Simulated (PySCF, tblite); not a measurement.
# C₂H₃GaO: diradical character, part 3 of 4

tblite 0.8.0 and PySCF 2.14.0. Atoms count from 0. Earlier steps stand in the parts before.

## Step 14: Diradical character: CASSCF and SC-NEVPT2/def2-SVP (4,4), geometry of multiplicity 1

What the job is given:

```
{"job": {"kind": "cas", "basis": "def2-SVP", "active": "natural", "max": 4, "thr": 0.006, "orbitals": "low"}, "charge": 0, "high_spin_multiplicity": 3}
Ga     2.640542    -0.700024    -0.104006
C      0.647490    -0.064152    -0.020871
C     -0.847952    -0.082987     0.017992
O      1.243465     1.025623     0.021362
H     -1.191673     0.425716     0.934528
H     -1.254338    -1.101792    -0.013669
H     -1.237633     0.497516    -0.835336
```

Method: CASSCF and SC-NEVPT2/def2-SVP spin states, gas phase.

Log:

```text
start orbitals: natural orbitals of the high-spin HF determinant (converged)
active space: 4 electrons in 4 orbitals, 25 closed; orbitals optimised for multiplicities 1
macro   0  E = -2075.1979389804  dE =  0.000e+00  |g| = 3.148e-01
macro   1  E = -2075.2085280587  dE = -1.059e-02  |g| = 1.355e-01
macro   2  E = -2075.2124624169  dE = -3.934e-03  |g| = 7.280e-02
macro   3  E = -2075.2151536723  dE = -2.691e-03  |g| = 1.202e-01
macro   4  E = -2075.2171196226  dE = -1.966e-03  |g| = 6.620e-02
macro   5  E = -2075.2180722375  dE = -9.526e-04  |g| = 3.419e-02
macro   6  E = -2075.2182784524  dE = -2.062e-04  |g| = 2.421e-02
macro   7  E = -2075.2183958133  dE = -1.174e-04  |g| = 1.400e-02
macro   8  E = -2075.2184233865  dE = -2.757e-05  |g| = 9.736e-03
macro   9  E = -2075.2184522404  dE = -2.885e-05  |g| = 9.701e-03
macro  10  E = -2075.2185164871  dE = -6.425e-05  |g| = 2.004e-02
macro  11  E = -2075.2128254171  step rejected
...
macro  49  E = -2075.2414707268  dE = -8.148e-05  |g| = 8.120e-03
macro  50  E = -2075.2415650859  dE = -9.436e-05  |g| = 1.251e-02
macro  51  E = -2075.2416684176  dE = -1.033e-04  |g| = 1.278e-02
macro  52  E = -2075.2417152141  dE = -4.680e-05  |g| = 6.900e-03
macro  53  E = -2075.2417303512  dE = -1.514e-05  |g| = 2.612e-03
macro  54  E = -2075.2417342805  dE = -3.929e-06  |g| = 1.917e-03
macro  55  E = -2075.2417363453  dE = -2.065e-06  |g| = 1.585e-03
macro  56  E = -2075.2417375058  dE = -1.160e-06  |g| = 1.015e-03
macro  57  E = -2075.2417378601  dE = -3.543e-07  |g| = 5.415e-04
macro  58  E = -2075.2417379335  dE = -7.338e-08  |g| = 2.921e-04
CASSCF converged, mean energy = -2075.2417379335
2S+1 = 3  root 0  E(CAS) = -2075.08632823  E(NEVPT2) = -2075.70905535  occupations 1.939 1.000 1.000 0.061
2S+1 = 3  root 1  E(CAS) = -2074.95110995  E(NEVPT2) = -2075.58027420  occupations 1.943 1.003 1.000 0.054
2S+1 = 1  root 0  E(CAS) = -2075.24173793  E(NEVPT2) = -2075.84013204  occupations 1.939 1.937 0.071 0.053
2S+1 = 1  root 1  E(CAS) = -2074.91414932  E(NEVPT2) = -2075.62971193  occupations 1.932 1.002 1.000 0.066
2S+1 = 1  root 2  E(CAS) = -2074.82273796  E(NEVPT2) = -2075.52341594  occupations 1.577 1.000 0.904 0.519
D(spin-spin) = -0.2765 cm-1, E/D = 0.010
D(spin-orbit) = -0.9149 cm-1, D(total) = -0.7806 cm-1, E/D = 0.179
```

Wall time 3.1 s (1 thread of Arm Neoverse V2, shared host); peak memory 0.31 GiB.

J and the spin gap of this run are not to be taken as properties: the orbitals were optimised for multiplicity 1 alone, so the other state lies too high.

## Step 15: Diradical character: HF/def2-SVP, geometry of multiplicity 1

What the job is given:

```
{"job": {"kind": "bs", "xc": "HF", "basis": "def2-SVP", "rks": true, "grid": 1}, "charge": 0, "high_spin_multiplicity": 3}
Ga     2.640542    -0.700024    -0.104006
C      0.647490    -0.064152    -0.020871
C     -0.847952    -0.082987     0.017992
O      1.243465     1.025623     0.021362
H     -1.191673     0.425716     0.934528
H     -1.254338    -1.101792    -0.013669
H     -1.237633     0.497516    -0.835336
```

Method: HF/def2-SVP high-spin, broken-symmetry and restricted single points, gas phase.

Log:

```text
high-spin state, multiplicity 3
final grid: 63032 points
cycle   1  E = -2074.9929589793  dE =  1.805e-02  |g| = 4.861e-01  |ddm| = 1.982e+00
cycle   2  E = -2075.0491570032  dE = -5.620e-02  |g| = 4.215e-01  |ddm| = 6.856e-01
cycle   3  E = -2075.1187897108  dE = -6.963e-02  |g| = 5.742e-02  |ddm| = 3.497e-01
cycle   4  E = -2075.1247099997  dE = -5.920e-03  |g| = 2.935e-02  |ddm| = 1.581e-01
cycle   5  E = -2075.1272741526  dE = -2.564e-03  |g| = 2.292e-02  |ddm| = 9.502e-02
cycle   6  E = -2075.1294532018  dE = -2.179e-03  |g| = 1.748e-02  |ddm| = 9.260e-02
cycle   7  E = -2075.1316096213  dE = -2.156e-03  |g| = 1.286e-02  |ddm| = 1.184e-01
cycle   8  E = -2075.1330189257  dE = -1.409e-03  |g| = 6.942e-03  |ddm| = 1.197e-01
cycle   9  E = -2075.1333527651  dE = -3.338e-04  |g| = 4.292e-03  |ddm| = 5.182e-02
cycle  10  E = -2075.1334581827  dE = -1.054e-04  |g| = 2.729e-03  |ddm| = 2.824e-02
cycle  11  E = -2075.1334970156  dE = -3.883e-05  |g| = 1.788e-03  |ddm| = 1.319e-02
cycle  12  E = -2075.1335157555  dE = -1.874e-05  |g| = 1.259e-03  |ddm| = 9.043e-03
cycle  13  E = -2075.1335256153  dE = -9.860e-06  |g| = 7.664e-04  |ddm| = 7.663e-03
cycle  14  E = -2075.1335298047  dE = -4.189e-06  |g| = 4.266e-04  |ddm| = 6.256e-03
cycle  15  E = -2075.1335309158  dE = -1.111e-06  |g| = 2.595e-04  |ddm| = 4.639e-03
cycle  16  E = -2075.1335311854  dE = -2.696e-07  |g| = 1.049e-04  |ddm| = 1.673e-03
cycle  17  E = -2075.1335312460  dE = -6.058e-08  |g| = 5.448e-05  |ddm| = 8.389e-04
cycle  18  E = -2075.1335312566  dE = -1.058e-08  |g| = 3.639e-05  |ddm| = 1.956e-04
cycle  19  E = -2075.1335312656  dE = -9.007e-09  |g| = 2.253e-05  |ddm| = 2.586e-04
converged SCF energy = -2075.1335312656

broken-symmetry state, M_S = 0, start: spins of the second site flipped
final grid: 30376 points
cycle   1  E = -2075.1079025672  dE = -1.224e-02  |g| = 4.465e-02  |ddm| = 1.866e-01
cycle   2  E = -2075.1103525271  dE = -2.450e-03  |g| = 2.303e-02  |ddm| = 8.163e-02
cycle   3  E = -2075.1116944353  dE = -1.342e-03  |g| = 1.452e-02  |ddm| = 7.099e-02
cycle   4  E = -2075.1122235735  dE = -5.291e-04  |g| = 1.094e-02  |ddm| = 3.441e-02
cycle   5  E = -2075.1130451011  dE = -8.215e-04  |g| = 1.021e-02  |ddm| = 6.008e-02
cycle   6  E = -2075.1133008091  dE = -2.557e-04  |g| = 1.047e-02  |ddm| = 1.898e-02
cycle   7  E = -2075.1129757244  dE =  3.251e-04  |g| = 9.229e-03  |ddm| = 2.881e-02
cycle   8  E = -2075.1129519312  dE =  2.379e-05  |g| = 5.888e-03  |ddm| = 6.900e-02
cycle   9  E = -2075.1130912972  dE = -1.394e-04  |g| = 4.086e-03  |ddm| = 3.529e-02
cycle  10  E = -2075.1131922942  dE = -1.010e-04  |g| = 3.158e-03  |ddm| = 2.717e-02
cycle  11  E = -2075.1132684690  dE = -7.617e-05  |g| = 2.519e-03  |ddm| = 2.213e-02
cycle  12  E = -2075.1133402691  dE = -7.180e-05  |g| = 1.922e-03  |ddm| = 2.436e-02
cycle  13  E = -2075.1133939542  dE = -5.369e-05  |g| = 1.166e-03  |ddm| = 2.772e-02
cycle  14  E = -2075.1134094051  dE = -1.545e-05  |g| = 7.961e-04  |ddm| = 1.403e-02
cycle  15  E = -2075.1134154230  dE = -6.018e-06  |g| = 3.765e-04  |ddm| = 1.167e-02
cycle  16  E = -2075.1134160444  dE = -6.213e-07  |g| = 2.814e-04  |ddm| = 1.701e-03
cycle  17  E = -2075.1134165696  dE = -5.253e-07  |g| = 2.662e-04  |ddm| = 2.395e-03
cycle  18  E = -2075.1134165817  dE = -1.206e-08  |g| = 2.677e-04  |ddm| = 7.798e-05
cycle  19  E = -2075.1134165607  dE =  2.102e-08  |g| = 2.636e-04  |ddm| = 2.779e-04
cycle  20  E = -2075.1134165333  dE =  2.734e-08  |g| = 2.609e-04  |ddm| = 7.919e-04
cycle  21  E = -2075.1134165465  dE = -1.314e-08  |g| = 2.619e-04  |ddm| = 6.089e-05
cycle  22  E = -2075.1134164226  dE =  1.239e-07  |g| = 2.499e-04  |ddm| = 6.933e-04
cycle  23  E = -2075.1134162239  dE =  1.986e-07  |g| = 2.233e-04  |ddm| = 1.065e-03
cycle  24  E = -2075.1134162702  dE = -4.627e-08  |g| = 2.013e-04  |ddm| = 5.494e-04
cycle  25  E = -2075.1134162660  dE =  4.171e-09  |g| = 1.595e-04  |ddm| = 8.584e-04
cycle  26  E = -2075.1134162981  dE = -3.206e-08  |g| = 1.083e-04  |ddm| = 1.314e-03
cycle  27  E = -2075.1134162547  dE =  4.342e-08  |g| = 8.149e-05  |ddm| = 5.872e-04
cycle  28  E = -2075.1134162543  dE =  3.715e-10  |g| = 5.483e-05  |ddm| = 6.098e-04
converged SCF energy = -2075.1134162543

<S^2> high spin = 2.0992, broken symmetry = 1.1106
E(HS) - E(BS) = -4414.73 cm-1
J_noodleman = 4414.73 cm-1
J_unprojected = 2207.37 cm-1
J_yamaguchi = 4465.55 cm-1

restricted closed-shell singlet
final grid: 30376 points
cycle   1  E = -2075.1956801268  dE = -8.723e-03  |g| = 7.590e-02  |ddm| = 3.372e-01
cycle   2  E = -2075.1967623242  dE = -1.082e-03  |g| = 5.461e-02  |ddm| = 1.109e-01
cycle   3  E = -2075.1974023808  dE = -6.401e-04  |g| = 1.228e-02  |ddm| = 4.321e-02
cycle   4  E = -2075.1975290727  dE = -1.267e-04  |g| = 4.858e-03  |ddm| = 3.263e-02
cycle   5  E = -2075.1975504535  dE = -2.138e-05  |g| = 2.303e-03  |ddm| = 1.292e-02
cycle   6  E = -2075.1975554807  dE = -5.027e-06  |g| = 7.073e-04  |ddm| = 7.531e-03
cycle   7  E = -2075.1975558788  dE = -3.981e-07  |g| = 2.383e-04  |ddm| = 2.066e-03
cycle   8  E = -2075.1975559187  dE = -3.985e-08  |g| = 7.157e-05  |ddm| = 6.754e-04
cycle   9  E = -2075.1975559240  dE = -5.334e-09  |g| = 1.955e-05  |ddm| = 2.953e-04
converged SCF energy = -2075.1975559240
```

Wall time 2.1 s (1 thread of Arm Neoverse V2, shared host); peak memory 0.31 GiB.

J and the spin gap of this run are not to be taken as properties: a closed-shell solution lies below the broken-symmetry one.

Key values:

```tsv
quantity	value
closed shell less high spin	-40.2 kcal/mol
```

## Step 16: Diradical character: B3LYP/def2-SVP, geometry of multiplicity 1

The job, as its differences from that of step 15:

```diff
@@ -1,2 +1,2 @@
-{"job": {"kind": "bs", "xc": "HF", "basis": "def2-SVP", "rks": true, "grid": 1}, "charge": 0, "high_spin_multiplicity": 3}
+{"job": {"kind": "bs", "xc": "B3LYP", "basis": "def2-SVP", "rks": true, "grid": 1}, "charge": 0, "high_spin_multiplicity": 3}
 Ga     2.640542    -0.700024    -0.104006
```

With the program's defaults for keys left out, this is: B3LYP/def2-SVP high-spin, broken-symmetry and restricted single points, gas phase.

Log:

```text
high-spin state, multiplicity 3
final grid: 30376 points
cycle   1  E = -2077.6806055497  dE = -3.015e-02  |g| = 1.719e-01  |ddm| = 6.288e-01
cycle   2  E = -2077.6753803149  dE =  5.225e-03  |g| = 2.271e-01  |ddm| = 2.477e-01
cycle   3  E = -2077.6881253566  dE = -1.275e-02  |g| = 5.494e-02  |ddm| = 1.640e-01
cycle   4  E = -2077.6894246802  dE = -1.299e-03  |g| = 1.683e-02  |ddm| = 5.450e-02
cycle   5  E = -2077.6896824783  dE = -2.578e-04  |g| = 9.754e-03  |ddm| = 5.088e-02
cycle   6  E = -2077.6897780104  dE = -9.553e-05  |g| = 4.241e-03  |ddm| = 2.103e-02
cycle   7  E = -2077.6898126443  dE = -3.463e-05  |g| = 2.008e-03  |ddm| = 2.194e-02
cycle   8  E = -2077.6898190247  dE = -6.380e-06  |g| = 6.428e-04  |ddm| = 8.732e-03
cycle   9  E = -2077.6898196710  dE = -6.463e-07  |g| = 2.252e-04  |ddm| = 2.847e-03
cycle  10  E = -2077.6898197437  dE = -7.270e-08  |g| = 1.074e-04  |ddm| = 8.722e-04
cycle  11  E = -2077.6898197578  dE = -1.415e-08  |g| = 4.135e-05  |ddm| = 3.397e-04
cycle  12  E = -2077.6898197605  dE = -2.673e-09  |g| = 8.974e-06  |ddm| = 1.659e-04
converged SCF energy = -2077.6898197605

broken-symmetry state, M_S = 0, start: spins of the second site flipped
final grid: 30376 points
cycle   1  E = -2077.7425502805  dE = -6.293e-02  |g| = 5.488e-02  |ddm| = 7.770e-01
cycle   2  E = -2077.7521186251  dE = -9.568e-03  |g| = 5.877e-02  |ddm| = 2.793e-01
cycle   3  E = -2077.7546167716  dE = -2.498e-03  |g| = 3.752e-02  |ddm| = 9.298e-02
cycle   4  E = -2077.7570131943  dE = -2.396e-03  |g| = 1.598e-02  |ddm| = 1.106e-01
cycle   5  E = -2077.7582414350  dE = -1.228e-03  |g| = 9.941e-03  |ddm| = 1.052e-01
cycle   6  E = -2077.7586947905  dE = -4.534e-04  |g| = 4.261e-03  |ddm| = 7.717e-02
cycle   7  E = -2077.7587759091  dE = -8.112e-05  |g| = 2.053e-03  |ddm| = 3.541e-02
cycle   8  E = -2077.7587856970  dE = -9.788e-06  |g| = 1.136e-03  |ddm| = 1.245e-02
cycle   9  E = -2077.7587870951  dE = -1.398e-06  |g| = 2.659e-04  |ddm| = 3.829e-03
cycle  10  E = -2077.7587872026  dE = -1.075e-07  |g| = 1.121e-04  |ddm| = 9.960e-04
cycle  11  E = -2077.7587872214  dE = -1.886e-08  |g| = 5.543e-05  |ddm| = 3.981e-04
cycle  12  E = -2077.7587872244  dE = -2.975e-09  |g| = 1.923e-05  |ddm| = 1.253e-04
converged SCF energy = -2077.7587872244

<S^2> high spin = 2.0098, broken symmetry = 0.0000
E(HS) - E(BS) = 15136.61 cm-1
J_noodleman = -15136.61 cm-1
J_unprojected = -7568.30 cm-1
J_yamaguchi = -7531.52 cm-1

restricted closed-shell singlet
final grid: 30376 points
cycle   1  E = -2077.7525589223  dE =  1.838e-03  |g| = 1.624e-01  |ddm| = 3.804e-01
cycle   2  E = -2077.7296259481  dE =  2.293e-02  |g| = 3.723e-01  |ddm| = 4.210e-01
cycle   3  E = -2077.7583649561  dE = -2.874e-02  |g| = 3.934e-02  |ddm| = 2.798e-01
cycle   4  E = -2077.7587812929  dE = -4.163e-04  |g| = 4.981e-03  |ddm| = 5.144e-02
cycle   5  E = -2077.7587867358  dE = -5.443e-06  |g| = 1.774e-03  |ddm| = 6.879e-03
cycle   6  E = -2077.7587871960  dE = -4.601e-07  |g| = 4.578e-04  |ddm| = 1.775e-03
cycle   7  E = -2077.7587872244  dE = -2.841e-08  |g| = 5.311e-05  |ddm| = 3.627e-04
cycle   8  E = -2077.7587872251  dE = -6.985e-10  |g| = 2.003e-05  |ddm| = 7.763e-05
converged SCF energy = -2077.7587872251
```

Wall time 5.4 s (1 thread of Arm Neoverse V2, shared host); peak memory 0.36 GiB.

The broken-symmetry state collapsed to a closed shell, so its J has no meaning.

Key values:

```tsv
quantity	value
closed shell less high spin	-43.3 kcal/mol
```

## Step 17: Diradical character: TPSSh/def2-SVP, geometry of multiplicity 1

The job, as its differences from that of step 16:

```diff
@@ -1,2 +1,2 @@
-{"job": {"kind": "bs", "xc": "B3LYP", "basis": "def2-SVP", "rks": true, "grid": 1}, "charge": 0, "high_spin_multiplicity": 3}
+{"job": {"kind": "bs", "xc": "TPSSh", "basis": "def2-SVP", "rks": true, "grid": 2}, "charge": 0, "high_spin_multiplicity": 3}
 Ga     2.640542    -0.700024    -0.104006
```

Method: TPSSh/def2-SVP high-spin, broken-symmetry and restricted single points, gas phase.

Log:

```text
high-spin state, multiplicity 3
final grid: 63032 points
cycle   1  E = -2077.6165391217  dE = -2.786e-02  |g| = 2.012e-01  |ddm| = 6.238e-01
cycle   2  E = -2077.6001831972  dE =  1.636e-02  |g| = 2.989e-01  |ddm| = 3.149e-01
cycle   3  E = -2077.6236088366  dE = -2.343e-02  |g| = 1.038e-01  |ddm| = 2.772e-01
cycle   4  E = -2077.6280334687  dE = -4.425e-03  |g| = 1.713e-02  |ddm| = 1.025e-01
cycle   5  E = -2077.6282131015  dE = -1.796e-04  |g| = 1.512e-02  |ddm| = 6.731e-02
cycle   6  E = -2077.6283889945  dE = -1.759e-04  |g| = 4.599e-03  |ddm| = 2.092e-02
cycle   7  E = -2077.6284267470  dE = -3.775e-05  |g| = 2.087e-03  |ddm| = 2.302e-02
cycle   8  E = -2077.6284323494  dE = -5.602e-06  |g| = 6.376e-04  |ddm| = 7.787e-03
cycle   9  E = -2077.6284327854  dE = -4.360e-07  |g| = 3.057e-04  |ddm| = 1.974e-03
cycle  10  E = -2077.6284328909  dE = -1.055e-07  |g| = 1.336e-04  |ddm| = 1.051e-03
cycle  11  E = -2077.6284329206  dE = -2.970e-08  |g| = 4.609e-05  |ddm| = 5.593e-04
cycle  12  E = -2077.6284329242  dE = -3.576e-09  |g| = 1.376e-05  |ddm| = 2.079e-04
converged SCF energy = -2077.6284329242

broken-symmetry state, M_S = 0, start: spins of the second site flipped
final grid: 63032 points
cycle   1  E = -2077.6880262273  dE = -7.203e-02  |g| = 8.168e-02  |ddm| = 1.239e+00
cycle   2  E = -2077.6861966358  dE =  1.830e-03  |g| = 1.315e-01  |ddm| = 2.249e-01
cycle   3  E = -2077.6928222850  dE = -6.626e-03  |g| = 3.951e-02  |ddm| = 1.249e-01
cycle   4  E = -2077.6935135645  dE = -6.913e-04  |g| = 1.424e-02  |ddm| = 5.492e-02
cycle   5  E = -2077.6936333260  dE = -1.198e-04  |g| = 5.525e-03  |ddm| = 2.263e-02
cycle   6  E = -2077.6936655197  dE = -3.219e-05  |g| = 2.215e-03  |ddm| = 1.315e-02
cycle   7  E = -2077.6936785290  dE = -1.301e-05  |g| = 1.417e-03  |ddm| = 9.930e-03
cycle   8  E = -2077.6936848939  dE = -6.365e-06  |g| = 7.135e-04  |ddm| = 7.781e-03
cycle   9  E = -2077.6936872026  dE = -2.309e-06  |g| = 2.842e-04  |ddm| = 5.860e-03
cycle  10  E = -2077.6936875981  dE = -3.955e-07  |g| = 1.500e-04  |ddm| = 2.619e-03
cycle  11  E = -2077.6936876441  dE = -4.601e-08  |g| = 9.327e-05  |ddm| = 8.129e-04
cycle  12  E = -2077.6936876550  dE = -1.092e-08  |g| = 3.374e-05  |ddm| = 3.809e-04
cycle  13  E = -2077.6936876561  dE = -1.075e-09  |g| = 9.374e-06  |ddm| = 8.891e-05
converged SCF energy = -2077.6936876561

<S^2> high spin = 2.0111, broken symmetry = 0.0000
E(HS) - E(BS) = 14321.76 cm-1
J_noodleman = -14321.76 cm-1
J_unprojected = -7160.88 cm-1
J_yamaguchi = -7121.33 cm-1

restricted closed-shell singlet
final grid: 63032 points
cycle   1  E = -2077.6846310876  dE =  4.681e-03  |g| = 1.973e-01  |ddm| = 3.827e-01
cycle   2  E = -2077.6364504124  dE =  4.818e-02  |g| = 5.217e-01  |ddm| = 5.525e-01
cycle   3  E = -2077.6930048679  dE = -5.655e-02  |g| = 4.762e-02  |ddm| = 3.909e-01
cycle   4  E = -2077.6936772823  dE = -6.724e-04  |g| = 6.644e-03  |ddm| = 6.723e-02
cycle   5  E = -2077.6936862115  dE = -8.929e-06  |g| = 2.943e-03  |ddm| = 9.436e-03
cycle   6  E = -2077.6936875848  dE = -1.373e-06  |g| = 6.776e-04  |ddm| = 2.852e-03
cycle   7  E = -2077.6936876546  dE = -6.980e-08  |g| = 8.213e-05  |ddm| = 6.218e-04
cycle   8  E = -2077.6936876561  dE = -1.466e-09  |g| = 3.191e-05  |ddm| = 1.156e-04
converged SCF energy = -2077.6936876561
```

It took 15 s on 1 thread of Arm Neoverse V2, shared host; peak memory 0.43 GiB.

The broken-symmetry state collapsed to a closed shell, so its J has no meaning.

From this job:

```tsv
quantity	value
closed shell less high spin	-40.9 kcal/mol
```

## Step 18: Diradical character: CASSCF and SC-NEVPT2/ANO-RCC-MB, X2C (4,4), geometry of multiplicity 1

The job, as its differences from that of step 17:

```diff
@@ -1,2 +1,2 @@
-{"job": {"kind": "bs", "xc": "TPSSh", "basis": "def2-SVP", "rks": true, "grid": 2}, "charge": 0, "high_spin_multiplicity": 3}
+{"job": {"kind": "cas", "basis": "ANO-RCC-MB", "active": "natural", "max": 4, "thr": 0.006, "orbitals": "high", "x2c": true}, "charge": 0, "high_spin_multiplicity": 3}
 Ga     2.640542    -0.700024    -0.104006
```

Method: CASSCF and SC-NEVPT2/ANO-RCC-MB spin states, scalar X2C, gas phase.

Log:

```text
start orbitals: natural orbitals of the high-spin HF determinant (converged)
active space: 4 electrons in 4 orbitals, 25 closed; orbitals optimised for multiplicities 3
macro   0  E = -2094.3823877071  dE =  0.000e+00  |g| = 3.741e-02
macro   1  E = -2094.3828802687  dE = -4.926e-04  |g| = 1.454e-02
macro   2  E = -2094.3830121740  dE = -1.319e-04  |g| = 6.593e-03
macro   3  E = -2094.3830387555  dE = -2.658e-05  |g| = 3.755e-03
macro   4  E = -2094.3830485459  dE = -9.790e-06  |g| = 1.602e-03
macro   5  E = -2094.3830500486  dE = -1.503e-06  |g| = 8.723e-04
macro   6  E = -2094.3830507959  dE = -7.474e-07  |g| = 6.267e-04
macro   7  E = -2094.3830510319  dE = -2.360e-07  |g| = 4.236e-04
macro   8  E = -2094.3830511253  dE = -9.335e-08  |g| = 1.929e-04
CASSCF converged, mean energy = -2094.3830511253
2S+1 = 3  root 0  E(CAS) = -2094.38305113  E(NEVPT2) = -2094.52814684  occupations 1.942 1.004 1.000 0.054
2S+1 = 3  root 1  E(CAS) = -2094.25172396  E(NEVPT2) = -2094.43324706  occupations 1.685 1.100 1.000 0.215
2S+1 = 1  root 0  E(CAS) = -2094.42565547  E(NEVPT2) = -2094.61335585  occupations 1.988 1.977 0.021 0.013
2S+1 = 1  root 1  E(CAS) = -2094.34274276  E(NEVPT2) = -2094.49668104  occupations 1.948 1.004 0.999 0.049
2S+1 = 1  root 2  E(CAS) = -2094.23150416  E(NEVPT2) = -2094.41443913  occupations 1.589 1.152 1.000 0.259
D(spin-spin) = 0.5737 cm-1, E/D = 0.011
D(spin-orbit) = 0.1503 cm-1, D(total) = 0.5751 cm-1, E/D = 0.022
```

Wall time 4.4 s (1 thread of Arm Neoverse V2, shared host); peak memory 0.43 GiB.

J and the spin gap of this run are not to be taken as properties: the orbitals were optimised for multiplicity 3 alone, so the other state lies too high.

(Part 3 of 4 ends here.)
